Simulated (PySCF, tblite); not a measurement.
**C₃H₉B₂ClSi: geometry, infrared bands and NMR shifts**

Wanted: the infrared bands and NMR shifts of C₃H₉B₂ClSi (`ClB1B[SiH2]CCC1`), by calculation.

Programs: tblite 0.8.0 and PySCF 2.14.0, with density-fitted response routines of our own. Each step states its level of theory. These are calculated values for one molecule in the gas phase, unless marked as measured. Atoms are numbered from 0 throughout.

### Step 1. Starting geometry

16 atoms, charge 0, multiplicity 1; geometry from: force field or distance geometry start.

Bonds of the start (Å): Cl0–B1 1.85, B1–B2 1.64, B2–Si3 1.93, Si3–C4 1.89, C4–C5 1.54, C5–C6 1.55, C6–B1 1.61, B2–H7 1.19, Si3–H8 1.47, Si3–H9 1.46, C4–H10 1.10, C4–H11 1.11, C5–H12 1.10, C5–H13 1.11, C6–H14 1.10, C6–H15 1.13.

### Step 2. Optimising the geometry with GFN2-xTB

What the job is given:

```
{"job": {"kind": "relax", "xc": "GFN2-xTB", "basis": "xTB"}, "charge": 0, "multiplicity": 1}
Cl     2.787600     1.864300    -1.217400
B      1.356600     1.006500    -0.425800
B      0.033300     1.862300     0.045900
Si    -1.566800     0.829800     0.371400
C     -0.994800    -0.955100     0.595100
C      0.119400    -1.310400    -0.408900
C      1.443500    -0.566800    -0.115600
H     -0.042700     3.030500    -0.162200
H     -2.262700     1.288100     1.584700
H     -2.449200     0.907300    -0.790800
H     -0.640000    -1.101800     1.627700
H     -1.868700    -1.624200     0.422700
H     -0.213000    -1.109000    -1.439300
H      0.321600    -2.402200    -0.330600
H      2.247900    -0.997700    -0.733900
H      1.720600    -0.712600     0.965600
```

Started as:

```bash
$ OMP_NUM_THREADS=1 python probes_run.py task.json out
```

One launch serves the whole session: the jobs run in the order shown.

The program printed:

```text
step      E/eV     max force
  0    -536.68970    1.574
  1    -536.80750    1.241
  2    -536.91407    0.642
  3    -536.93847    0.498
  4    -536.96330    0.337
  5    -536.97239    0.373
  6    -536.98684    0.303
  7    -536.99461    0.356
  8    -537.00237    0.301
  9    -537.00862    0.254
 10    -537.01416    0.246
 11    -537.01868    0.201
 12    -537.02292    0.236
 13    -537.02671    0.225
 14    -537.03062    0.181
 15    -537.03509    0.162
 16    -537.04005    0.171
 17    -537.04528    0.186
 18    -537.05079    0.204
 19    -537.05713    0.280
 20    -537.06524    0.329
 21    -537.07565    0.277
 22    -537.08833    0.292
 23    -537.10268    0.314
 24    -537.11621    0.268
 25    -537.11667    0.574
 26    -537.12741    0.314
 27    -537.13360    0.165
 28    -537.13789    0.161
 29    -537.15459    0.225
 30    -537.16300    0.226
 31    -537.17188    0.219
 32    -537.18046    0.232
 33    -537.19425    0.274
 34    -537.20682    0.356
 35    -537.22049    0.427
 36    -537.23347    0.300
 37    -537.24501    0.176
 38    -537.25169    0.184
 39    -537.25941    0.216
 40    -537.26594    0.201
 41    -537.27545    0.281
 42    -537.28463    0.335
 43    -537.29241    0.274
 44    -537.29816    0.182
 45    -537.30237    0.168
 46    -537.30537    0.144
 47    -537.30853    0.142
 48    -537.31122    0.126
 49    -537.31320    0.119
 50    -537.31456    0.077
 51    -537.31553    0.071
 52    -537.31621    0.053
 53    -537.31673    0.054
 54    -537.31729    0.059
 55    -537.31806    0.088
 56    -537.31906    0.097
 57    -537.32007    0.084
 58    -537.32084    0.064
 59    -537.32136    0.044
 60    -537.32173    0.043
 61    -537.32204    0.048
 62    -537.32224    0.035
 63    -537.32235    0.023
 64    -537.32244    0.021
 65    -537.32254    0.027
 66    -537.32265    0.031
 67    -537.32273    0.023
 68    -537.32278    0.016
 69    -537.32280    0.013
 70    -537.32282    0.011
 71    -537.32284    0.013
 72    -537.32287    0.018
 73    -537.32290    0.020
 74    -537.32292    0.014
 75    -537.32293    0.007
```

Step by step: (not every step is listed)

```csv
step,energy from step 0 (eV),largest force (eV/Å)
0,0.0000,1.5742
1,-0.1178,1.2411
2,-0.2244,0.6423
3,-0.2488,0.4978
4,-0.2736,0.3372
5,-0.2827,0.3733
6,-0.2971,0.3033
7,-0.3049,0.3558
8,-0.3127,0.3010
14,-0.3409,0.1813
20,-0.3755,0.3287
26,-0.4377,0.3143
32,-0.4908,0.2323
38,-0.5620,0.1838
44,-0.6085,0.1816
50,-0.6249,0.0771
56,-0.6294,0.0969
62,-0.6325,0.0355
68,-0.6331,0.0155
70,-0.6331,0.0112
71,-0.6331,0.0130
72,-0.6332,0.0181
73,-0.6332,0.0198
74,-0.6332,0.0142
75,-0.6332,0.0070
```

Close pairs (by a distance rule), those that changed most:

```csv
bond,before (Å),after (Å),change (Å)
Cl0–B1,1.847,1.727,-0.120
B1–B2,1.645,1.607,-0.038
Si3–C4,1.888,1.923,+0.036
C6–H15,1.126,1.093,-0.032
B2–Si3,1.932,1.963,+0.031
C4–H11,1.114,1.091,-0.024
B2–H7,1.189,1.170,-0.019
C5–H13,1.113,1.095,-0.018
```

The final coordinates are the input of the step that follows.

### Step 3. Vibrational analysis with GFN2-xTB

What the job is given:

```
{"job": {"kind": "ir", "xc": "GFN2-xTB", "basis": "xTB"}, "charge": 0, "multiplicity": 1}
Cl     1.987725     1.452258    -2.123146
B      1.257001     1.064923    -0.607219
B      0.194336     1.842997     0.313272
Si    -1.545122     0.943638     0.174064
C     -0.978990    -0.856650     0.544062
C      0.199732    -1.279910    -0.324192
C      1.471230    -0.445439    -0.080394
H      0.395967     2.560592     1.215319
H     -2.611104     1.270780     1.140314
H     -2.224826     0.905042    -1.135432
H     -0.700488    -0.949894     1.595727
H     -1.807342    -1.546813     0.380370
H     -0.081911    -1.212825    -1.378136
H      0.436900    -2.328904    -0.119534
H      2.303848    -0.929369    -0.595735
H      1.695444    -0.481481     0.989249
```

The program printed:

```text
mode    cm-1     km/mol
  1      55.2      0.33
  2      86.2      0.48
  3     174.5      1.81
  4     211.9      0.21
  5     248.5      1.64
  6     300.8      1.62
  7     382.6      6.95
  8     419.9     23.41
  9     475.8     14.71
 10     545.9     21.98
 11     575.7     34.84
 12     608.7    110.23
 13     650.3     12.93
 14     674.9     55.51
 15     687.9     27.64
 16     772.8     69.01
 17     821.7     41.23
 18     826.2    282.09
 19     859.8     25.67
 20     877.6     43.19
 21     951.5     48.53
 22     958.9     21.99
 23    1028.5     17.18
 24    1091.1     61.52
 25    1111.6      9.25
 26    1160.8     59.12
 27    1222.1      3.46
 28    1274.0      0.94
 29    1293.8      7.46
 30    1337.5      1.53
 31    1481.0      0.42
 32    1493.4      4.85
 33    1502.7      0.50
 34    2156.3    507.01
 35    2175.4    254.88
 36    2644.6     81.17
 37    2931.9     45.62
 38    2951.4     18.42
 39    2962.4      6.39
 40    2972.3     99.77
 41    2976.4     41.30
 42    2986.5     29.65
```

The strongest bands and the atoms that carry them (share of the mass-weighted mode):

```csv
cm⁻¹,km/mol,atoms
609,110.2,"H8 29 %, H9 18 %, H7 15 %, B2 11 %"
773,69.0,"H11 23 %, C4 20 %, H10 15 %"
826,282.1,"H9 46 %, H8 45 %"
1091,61.5,"B1 29 %, H15 20 %, H10 13 %, H13 11 %"
2156,507.0,"H9 51 %, H8 45 %"
2175,254.9,"H8 52 %, H9 46 %"
2645,81.2,H7 92 %
2972,99.8,"H12 54 %, H10 27 %"
```

### Step 4. Nuclear shieldings: PBE0/pcSseg-1

Same as in step 3 but for these lines:

```diff
@@ -1,2 +1,2 @@
-{"job": {"kind": "ir", "xc": "GFN2-xTB", "basis": "xTB"}, "charge": 0, "multiplicity": 1}
+{"job": {"kind": "nmr", "xc": "PBE0", "basis": "pcSseg-1"}, "charge": 0, "multiplicity": 1}
 Cl     1.987725     1.452258    -2.123146
```

With the program's defaults for keys left out, this is: GIAO PBE0/pcSseg-1 NMR shielding, non-relativistic, gas phase.

The program printed:

```text
coarse grid: 14264 points
cycle   1  E = -918.5125242659  dE =  6.498e-01  |g| = 3.692e-01  |ddm| = 3.581e+00
cycle   2  E = -918.5032386491  dE =  9.286e-03  |g| = 4.231e-01  |ddm| = 7.343e-01
cycle   3  E = -918.5502978654  dE = -4.706e-02  |g| = 5.681e-02  |ddm| = 4.302e-01
cycle   4  E = -918.5511547636  dE = -8.569e-04  |g| = 1.878e-02  |ddm| = 9.329e-02
cycle   5  E = -918.5512399635  dE = -8.520e-05  |g| = 3.629e-03  |ddm| = 2.318e-02
cycle   6  E = -918.5512429044  dE = -2.941e-06  |g| = 1.401e-03  |ddm| = 5.593e-03
final grid: 128064 points
cycle   7  E = -918.5879959083  dE = -3.736e-05  |g| = 7.409e-03  |ddm| = 2.816e-02
cycle   8  E = -918.5879867895  dE =  9.119e-06  |g| = 9.268e-03  |ddm| = 1.445e-02
cycle   9  E = -918.5880093521  dE = -2.256e-05  |g| = 8.397e-04  |ddm| = 8.839e-03
cycle  10  E = -918.5880095122  dE = -1.601e-07  |g| = 1.708e-04  |ddm| = 1.164e-03
cycle  11  E = -918.5880095195  dE = -7.306e-09  |g| = 4.251e-05  |ddm| = 2.295e-04
cycle  12  E = -918.5880095200  dE = -4.582e-10  |g| = 1.550e-05  |ddm| = 6.145e-05
converged SCF energy = -918.5880095200

GIAO shielding tensors (ppm)
atom      isotropic    diamagn.    paramagn.     s11        s22        s33       span
  0 Cl     679.258    1147.943    -468.684    398.931    616.920   1021.925    622.994
  1 B       15.931     191.266    -175.335    -73.376     11.941    109.229    182.605
  2 B      -13.635     199.045    -212.680   -143.380    -39.371    141.846    285.226
  3 Si     398.637     879.611    -480.974    337.616    402.828    455.466    117.850
  4 C      167.011     251.817     -84.805    139.824    158.595    202.616     62.792
  5 C      159.023     248.379     -89.356    140.517    161.361    175.193     34.676
  6 C      143.395     251.837    -108.443    106.020    151.340    172.824     66.804
  7 H       19.736      29.329      -9.593      6.052     24.918     28.239     22.186
  8 H       27.243      28.565      -1.322     23.749     24.757     33.223      9.474
  9 H       27.383      28.606      -1.223     24.316     25.781     32.050      7.734
 10 H       31.052      31.526      -0.474     26.427     29.230     37.498     11.071
 11 H       30.049      30.095      -0.046     24.771     27.827     37.549     12.777
 12 H       30.502      31.432      -0.930     26.005     29.819     35.683      9.679
 13 H       29.352      30.244      -0.893     23.365     28.438     36.252     12.888
 14 H       29.799      30.835      -1.036     25.072     28.777     35.547     10.476
 15 H       30.242      31.729      -1.487     27.148     28.236     35.343      8.196
```

It took 47 s on 1 thread of Arm Neoverse N1, shared host; peak memory 0.82 GiB.

Shifts follow as δ = σ(reference) − σ, with reference shieldings (ppm) from runs at the same level and on the same kind of geometry: 1H TMS 31.72, 13C TMS 186.9, 29Si TMS 349.2, 11B BF3·OEt2 100.1, 35Cl HCl 950. The references are single molecules in the gas phase. Atoms listed in one row are averaged.

```csv
atoms,environment,σ (ppm),δ (ppm),δ scaled to CDCl3
C6,sp3 CH2 bonded to B,143.4,43.5,40.6
C5,sp3 CH2 in a ring,159.0,27.9,25.3
C4,sp3 CH2 bonded to Si,167.0,19.9,17.5
H7,"hydrogen on a boron bonded to B, Si, in a 6-membered ring",19.74,11.98,–
"H8, H9","hydrogen on a silicon bonded to C, B, in a 6-membered ring",27.31,4.40,–
"H12, H13",hydrogen on an sp3 CH2 in a ring,29.93,1.79,1.79
"H14, H15",hydrogen on an sp3 CH2 bonded to B,30.02,1.70,1.70
"H10, H11",hydrogen on an sp3 CH2 bonded to Si,30.55,1.17,1.21
Cl0,chlorine bonded to B,679,271,–
B2,"boron bonded to B, Si, H, in a 6-membered ring",-13.6,113.7,–
B1,"boron bonded to C, B, Cl, in a 6-membered ring",15.9,84.1,–
Si3,"silicon bonded to C, B, 2 H, in a 6-membered ring",398.6,-49.5,–
```

The scaled column applies a straight-line fit of computed shieldings to shifts measured in CDCl3, with any fitted terms for Cl, Br or S neighbours (root-mean-square error 0.16 ppm for H, 1.9 ppm for C).

The run also stored atomic charges by several schemes (e):

```csv
atoms,Mulliken,IAO,Hirshfeld,ESP fit
Cl0,-0.20,-0.04,-0.06,-0.12
B1,0.29,0.10,0.09,0.00
B2,-0.21,-0.23,0.02,0.11
Si3,0.47,0.61,0.26,0.28
C4,-0.52,-0.51,-0.15,-0.25
C5,-0.26,-0.23,-0.06,-0.06
C6,-0.40,-0.38,-0.14,-0.06
```

Mayer bond orders: Cl0–B1 1.16, B1–B2 1.07, B2–Si3 0.91, Si3–C4 0.88, C4–C5 1.03, C5–C6 1.02, C6–B1 0.94.

Ring of atoms B1, B2, Si3, C4, C5, C6: NICS(0) -4.5, NICS(1) -4.3, NICS(1)zz -2.4 ppm (means of both faces; NICS(1) differs between them: -5.3 and -3.2).

### Step 5. Outcome

| quantity | value |
| --- | --- |
| strongest single infrared mode (GFN2-xTB) | 2156 cm⁻¹, 507 km/mol |
| zero-point energy (GFN2-xTB) | 72.8 kcal/mol |
| 13C shifts against TMS (PBE0/pcSseg-1) | 43.5, 27.9, 19.9 ppm |
| 1H shifts against TMS (PBE0/pcSseg-1, means over atoms taken as alike) | 11.98, 4.40, 1.79, 1.70, 1.17 ppm |
| 35Cl shifts against HCl (PBE0/pcSseg-1) | 271 ppm |
| 11B shifts against BF3·OEt2 (PBE0/pcSseg-1) | 113.7, 84.1 ppm |
| 29Si shifts against TMS (PBE0/pcSseg-1) | -49.5 ppm |

What this shows: Over 75 steps the energy fell by 0.633 eV; of the close pairs, Cl0–B1 changed most, 1.847 to 1.727 Å. No mode is imaginary among the 42: a minimum at this level. The strongest single mode, at 2156 cm⁻¹, moves mainly H9 and H8. GFN2-xTB is a fitted tight-binding method: band positions and strengths are rough. Its intensities can rank the bands wrongly. At PBE0/pcSseg-1: The largest span, 623 ppm, is at Cl0, where the paramagnetic term is -469 ppm.
